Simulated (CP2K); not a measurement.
# CH6AlFSi (SMILES C[SiH2][AlH][F]): AM1

Aim: the vertical ionisation energy of CH6AlFSi at AM1, from 2 runs. 

The calculation is run with CP2K 2026.2.

2 further runs of the same task are left out: 2 set aside as unsound or not needed.

## (1) The structure to begin with

The species is CH6AlFSi (10 atoms), meant as a singlet with charge 0. As SMILES, `C[SiH2][AlH][F]`. The shape is that of a PBE0-D4/def2-TZVP optimisation. This is one conformer, not always the lowest.

Bond lengths: C1–Si2 1.882 Å, Si2–Al3 2.453 Å, Al3–F4 1.655 Å, C1–H5 1.092 Å, C1–H6 1.092 Å, C1–H7 1.092 Å, Si2–H8 1.493 Å, Si2–H9 1.493 Å, Al3–H10 1.586 Å. Some angles: C1–Si2–Al3 113.1°, Si2–Al3–F4 117.3°, C1–Si2–H8 109.7°, C1–Si2–H9 109.6°, Al3–Si2–H8 109.0°, Al3–Si2–H9 108.9°, Si2–C1–H5 110.6°, Si2–C1–H6 111.0°, Si2–C1–H7 111.0°, Si2–Al3–H10 127.4°.

## (2) A single-point energy at AM1

Contents of molecule.inp:

```
&GLOBAL
  PROJECT_NAME molecule
  RUN_TYPE ENERGY
  PRINT_LEVEL MEDIUM
&END GLOBAL

&FORCE_EVAL
  METHOD QS
  &DFT
    CHARGE 0
    MULTIPLICITY 1
    &QS
      METHOD AM1
      EPS_DEFAULT 1.0E-10
      &SE
        &COULOMB
          CUTOFF [angstrom] 50
          RC_RANGE [angstrom] 0
        &END COULOMB
        &EXCHANGE
          CUTOFF [angstrom] 50
          RC_RANGE [angstrom] 0
        &END EXCHANGE
      &END SE
    &END QS
    &POISSON
      PERIODIC NONE
      POISSON_SOLVER ANALYTIC
    &END POISSON
    &SCF
      SCF_GUESS ATOMIC
      EPS_SCF 1.0E-07
      MAX_SCF 80
      ADDED_MOS 8
      &DIAGONALIZATION
        ALGORITHM STANDARD
      &END DIAGONALIZATION
      &MIXING
        METHOD DIRECT_P_MIXING
        ALPHA 0.4
      &END MIXING
    &END SCF
    &PRINT
      &MOMENTS
        PERIODIC F
        REFERENCE COM
        MAX_MOMENT 1
      &END MOMENTS
      &MO ON
        ENERGIES T
        OCCUPATION_NUMBERS T
        NDIGITS 6
        &EACH
          QS_SCF 0
        &END EACH
        ADD_LAST NUMERIC
      &END MO
      &HIRSHFELD OFF
      &END HIRSHFELD
    &END PRINT
  &END DFT
  &SUBSYS
    &CELL
      ABC [angstrom] 19.3 21.8 19.6
      PERIODIC NONE
    &END CELL
    &COORD
      UNIT bohr
      C      0.3955197     2.8763521    -1.0387825
      Si    -0.9208635     0.3509221     1.0924507
      Al     0.6056572    -3.8964263     0.0349599
      F     -0.5126827    -6.2822055     1.7198397
      H     -0.3231432     4.7335750    -0.4966200
      H     -0.1320919     2.5337448    -3.0044756
      H      2.4562660     2.9311542    -0.9359813
      H     -3.7392011     0.3741658     0.9630044
      H     -0.2441526     0.9267217     3.7709485
      H      2.5721062    -4.6447578    -2.0994857
    &END COORD
    &TOPOLOGY
      &CENTER_COORDINATES
      &END CENTER_COORDINATES
    &END TOPOLOGY
  &END SUBSYS
&END FORCE_EVAL
```

Command:

```console
$ OMP_NUM_THREADS=1 cp2k.psmp -i molecule.inp -o molecule.out
```

The program printed, cut to the lines that bear on the results:

```text
CP2K| version string:                                       CP2K version 2026.2
[...]
 GLOBAL| Method name                                                        CP2K
[...]
 GLOBAL| Run type                                                         ENERGY
[...]
                             - Atoms:                                         10
[...]
                             - Spherical basis functions:                     22
[...]
 Number of electrons:                                                         24
[...]
     1 P_Mix/Diag. 0.40E+00    0.0     0.86707337       -25.6884065401 -2.57E+01
[...]
    20 DIIS/Diag.  0.78E-07    0.0     0.00000008       -30.5300660783 -5.68E-14
  *** SCF run converged in    20 steps ***
  Core-core repulsion energy [eV]:                           1134.52048046489540
  Core Hamiltonian energy [eV]:                             -1326.92384659423624
  Two-electron integral energy [eV]:                        -1276.72396218726112
  Electronic energy [eV]:                                   -1965.28582768786714
  Total energy [eV]:                                         -830.76534722297163
  Atomic reference energy [eV]:                               826.84052058994689
  Heat of formation [kcal/mol]:                               -90.50865947376110
[...]
 SE_DIPOLE| Moment [Debye]         -0.34447570      -0.99425781       0.57882498
 SE_DIPOLE| Derivative [a.u.]       0.00000000       0.00000000       0.00000000
 ENERGY| Total FORCE_EVAL ( QS ) energy [hartree]            -30.530066078311833
[...]
```

Wall time 1.1 s (1 thread of Intel Xeon at 2.70GHz, shared host); peak memory 0.19 GiB.

## (3) The doublet cation, same level

Contents of calc.inp:

```
&global
 project_name calc
 run_type ENERGY
 print_level MEDIUM
&end global

&force_eval
 method QUICKSTEP
 &dft
  charge 1
  multiplicity 2
  lsd T
  &qs
   method AM1
   eps_default 1.0E-10
   &se
    &coulomb
     cutoff [angstrom] 50
     rc_range [angstrom] 0
    &end coulomb
    &exchange
     cutoff [angstrom] 50
     rc_range [angstrom] 0
    &end exchange
   &end se
  &end qs
  &poisson
   periodic NONE
   poisson_solver ANALYTIC
  &end poisson
  # SCF settings
  &scf
   scf_guess ATOMIC
   eps_scf 1.0E-07
   max_scf 80
   added_mos 8
   &diagonalization
    algorithm STANDARD
   &end diagonalization
   &mixing
    method DIRECT_P_MIXING
    alpha 0.4
   &end mixing
  &end scf
  &print
   &moments
    periodic F
    reference COM
    max_moment 1
   &end moments
   &mo ON
    energies T
    occupation_numbers T
    ndigits 6
    &each
     qs_scf 0
    &end each
    add_last NUMERIC
   &end mo
   &hirshfeld OFF
   &end hirshfeld
  &end print
 &end dft
 # atoms, cell and kinds
 &subsys
  &cell
   abc 19.3 21.8 19.6
   periodic NONE
  &end cell
  &coord
   UNIT bohr
   C      0.3955197     2.8763521    -1.0387825
   Si    -0.9208635     0.3509221     1.0924507
   Al     0.6056572    -3.8964263     0.0349599
   F     -0.5126827    -6.2822055     1.7198397
   H     -0.3231432     4.7335750    -0.4966200
   H     -0.1320919     2.5337448    -3.0044756
   H      2.4562660     2.9311542    -0.9359813
   H     -3.7392011     0.3741658     0.9630044
   H     -0.2441526     0.9267217     3.7709485
   H      2.5721062    -4.6447578    -2.0994857
  &end coord
  &topology
   &center_coordinates
   &end center_coordinates
  &end topology
 &end subsys
&end force_eval
```

Command:

```console
$ OMP_NUM_THREADS=1 cp2k.psmp calc.inp > calc.out
```

The program printed, cut to the lines that bear on the results:

```text
CP2K| version string:                                       CP2K version 2026.2
[...]
 GLOBAL| Method name                                                        CP2K
[...]
 GLOBAL| Run type                                                         ENERGY
[...]
                             - Atoms:                                         10
[...]
                             - Spherical basis functions:                     22
[...]
 Number of electrons:                                                         12
[...]
     1 P_Mix/Diag. 0.40E+00    0.0     0.43177272       -25.2638955795 -2.53E+01
[...]
    28 DIIS/Diag.  0.77E-07    0.0     0.00000007       -30.1851342124 -6.71E-13
  *** SCF run converged in    28 steps ***
  Core-core repulsion energy [eV]:                           1134.52048046489540
  Core Hamiltonian energy [eV]:                             -1302.72427649766200
  Two-electron integral energy [eV]:                        -1306.35095556482474
  Electronic energy [eV]:                                   -1955.89975428007460
  Total energy [eV]:                                         -821.37927381517909
  Atomic reference energy [eV]:                               826.84052058994689
  Heat of formation [kcal/mol]:                               125.93935244948803
[...]
 SE_DIPOLE| Moment [Debye]         -1.15863492      -0.28850222       1.35110285
 SE_DIPOLE| Derivative [a.u.]       0.00000000       0.00000000       0.00000000
 ENERGY| Total FORCE_EVAL ( QS ) energy [hartree]            -30.185134212396054
[...]
```

Wall time 1.2 s (1 thread of Intel Xeon at 2.70GHz, shared host); peak memory 0.19 GiB.

## (4) Summary of results

Level: AM1.

| quantity | value |
| --- | --- |
| singlet CH6AlFSi: total energy | -30.53007 Eh |
| singlet CH6AlFSi: dipole moment | 1.20 D |
| singlet CH6AlFSi: HOMO energy | -9.62 eV |
| singlet CH6AlFSi: LUMO energy | -0.96 eV |
| singlet CH6AlFSi: HOMO–LUMO gap | 8.66 eV |
| singlet CH6AlFSi: heat of formation | -90.5 kcal/mol |
| doublet cation: total energy | -30.18513 Eh |
| doublet cation: HOMO energy (highest over α and β) | -15.43 eV |
| doublet cation: LUMO energy (lowest over α and β) | -9.13 eV |
| doublet cation: heat of formation | 125.9 kcal/mol |
| vertical ionisation energy (to the doublet cation) | 9.386 eV |

Removing an electron at fixed nuclei costs 9.39 eV (906 kJ/mol).
